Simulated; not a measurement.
# Molecular dynamics of Rb4La4CS8

Input file:

```yaml
accuracy: low
crystal:
  lattice:
    - [-4.296, -2.480297, 7.643333]
    - [4.296, -2.480297, 7.643333]
    - [0.0, 4.960594, 7.643333]
  atoms:
    - { symbol: Rb, position: [0.01364226, -0.01191904, -0.01680417] }
    - { symbol: La, position: [0.51028167, 0.49560227, 0.48854881] }
    - { symbol: S, position: [0.21401431, 0.22584541, 0.22281758] }
    - { symbol: S, position: [0.74748009, 0.76203839, 0.75392715] }
    - { symbol: Rb, position: [0.49026601, 0.48864302, -0.01129397] }
    - { symbol: La, position: [-0.01082564, -0.01431051, 0.4855857] }
    - { symbol: S, position: [0.69040045, 0.80362018, 0.30342437], spin: 0.09 }
    - { symbol: S, position: [0.28293301, 0.25994656, 0.75986963] }
    - { symbol: Rb, position: [0.42657179, 0.03427068, 0.53397384] }
    - { symbol: La, position: [-0.01081551, 0.47992328, -0.02020866] }
    - { symbol: S, position: [0.7472494, 0.21911503, 0.71909726] }
    - { symbol: S, position: [0.2808078, 0.75426357, 0.25420314] }
    - { symbol: Rb, position: [0.01357177, 0.48343346, 0.48789751] }
    - { symbol: La, position: [0.51027592, -0.01143798, -0.00453924] }
    - { symbol: S, position: [0.21404802, 0.72296674, 0.7257391] }
    - { symbol: S, position: [0.74753542, 0.25405757, 0.26192755] }
    - { symbol: C, position: [0.75222853, 0.68264416, 0.18246041], spin: 0.45 }
magnetization:
  spin_polarized: true
basis:
  ecutwfc: 420.0
kpoints:
  mp_grid: { grid: [1, 1, 1] }
hamiltonian:
  xc: pbe
scf:
  occupations: { method: fermi_dirac, width: 0.05 }
  lower_state_search: "off"
md:
  timestep: 1
  n_steps: 160
  ensemble: nvt_langevin
  temperature: 1200.0
  initial_velocities: maxwell_boltzmann
  seed: 187059
  friction: 0.02
```

Command:

```bash
$ dft run input.yaml --threads 1 --pin off --max-ram 3072MiB --backend cpu --events-out ev --progress --plain --runs-dir out
```

It starts from a relaxed structure.

Output, in part (step lines):

```
md step     0: t =     0.00 fs  T =  1129.4 K  F+E_penalty+E_count = -45562.11290655 eV  E_kin = 2.481792 eV  (13 SCF iters)
md step     1: t =     1.00 fs  T =  1094.8 K  F+E_penalty+E_count = -45562.10934710 eV  E_kin = 2.405680 eV  (7 SCF iters)
md step     2: t =     2.00 fs  T =  1044.1 K  F+E_penalty+E_count = -45562.10014534 eV  E_kin = 2.294433 eV  (7 SCF iters)
md step     3: t =     3.00 fs  T =  1098.5 K  F+E_penalty+E_count = -45562.08701664 eV  E_kin = 2.413876 eV  (7 SCF iters)
md step     4: t =     4.00 fs  T =  1043.4 K  F+E_penalty+E_count = -45562.06971722 eV  E_kin = 2.292894 eV  (7 SCF iters)
md step     5: t =     5.00 fs  T =  1082.5 K  F+E_penalty+E_count = -45562.04598972 eV  E_kin = 2.378606 eV  (7 SCF iters)
md step     6: t =     6.00 fs  T =  1064.0 K  F+E_penalty+E_count = -45562.01581541 eV  E_kin = 2.338145 eV  (7 SCF iters)
md step     7: t =     7.00 fs  T =  1034.0 K  F+E_penalty+E_count = -45561.98332198 eV  E_kin = 2.272142 eV  (7 SCF iters)
[... lines left out ...]
md step   160: t =   160.00 fs  T =  1008.6 K  F+E_penalty+E_count = -45559.36773789 eV  E_kin = 2.216390 eV  (7 SCF iters)
```

The steps, from the saved trajectory:

| time (fs) | T (K) | potential energy less start (eV) |
| --- | --- | --- |
| 0.0 | 1129 | 0.000 |
| 5.0 | 1082 | 0.067 |
| 10.0 | 856 | 0.222 |
| 15.0 | 721 | 0.311 |
| 20.0 | 840 | 0.415 |
| 25.0 | 859 | 0.607 |
| 30.0 | 851 | 0.740 |
| 35.0 | 646 | 0.818 |
| 40.0 | 771 | 0.999 |
| 45.0 | 834 | 1.208 |
| 50.0 | 1088 | 1.363 |
| 55.0 | 1078 | 1.500 |
| 60.0 | 900 | 1.645 |
| 65.0 | 1019 | 1.739 |
| 70.0 | 1100 | 1.821 |
| 75.0 | 1185 | 1.850 |
| 80.0 | 1067 | 1.879 |
| 85.0 | 1046 | 1.858 |
| 90.0 | 1199 | 1.967 |
| 95.0 | 948 | 2.194 |
| 100.0 | 932 | 2.275 |
| 105.0 | 834 | 2.234 |
| 110.0 | 967 | 2.091 |
| 115.0 | 1224 | 1.930 |
| 120.0 | 1170 | 1.810 |
| 125.0 | 1117 | 1.814 |
| 130.0 | 1295 | 1.903 |
| 135.0 | 1507 | 2.042 |
| 140.0 | 1488 | 2.194 |
| 145.0 | 1439 | 2.268 |
| 150.0 | 1327 | 2.481 |
| 155.0 | 1036 | 2.732 |
| 160.0 | 1009 | 2.745 |

The run went to its last step. A run of 0.16 ps of so small a system gives no equilibrium averages. Limits of this set-up: coarse k mesh, low accuracy level.

Mean squared displacements from the first frame to the last, about the centre of mass: Rb 0.15 Å², La 0.09 Å², S 0.17 Å², C 0.42 Å².

Last frame:

```xyz
17
Lattice="-4.2960 -2.4803 7.6433 4.2960 -2.4803 7.6433 0.0000 4.9606 7.6433" Properties=species:S:1:pos:R:3
Rb 0.004 -0.301 -0.090
La 0.101 -0.215 11.426
S 0.218 0.437 4.691
S -0.322 0.018 17.304
Rb -0.388 -2.184 7.601
La -0.028 2.544 3.173
S 0.511 -2.170 13.751
S -0.113 2.326 9.872
Rb -1.972 1.733 7.654
La 1.874 -1.378 3.628
S -2.255 1.130 12.664
S 2.123 -1.292 9.652
Rb 1.645 1.115 7.270
La -2.062 -1.320 3.570
S 2.143 1.649 13.359
S -1.837 -1.145 9.869
C -0.135 -3.161 12.659
```

Run time: 8.3 min on 1 thread of AMD EPYC 9R45 96-Core Processor (Zen 5) (shared host), peak memory 0.89 GiB.
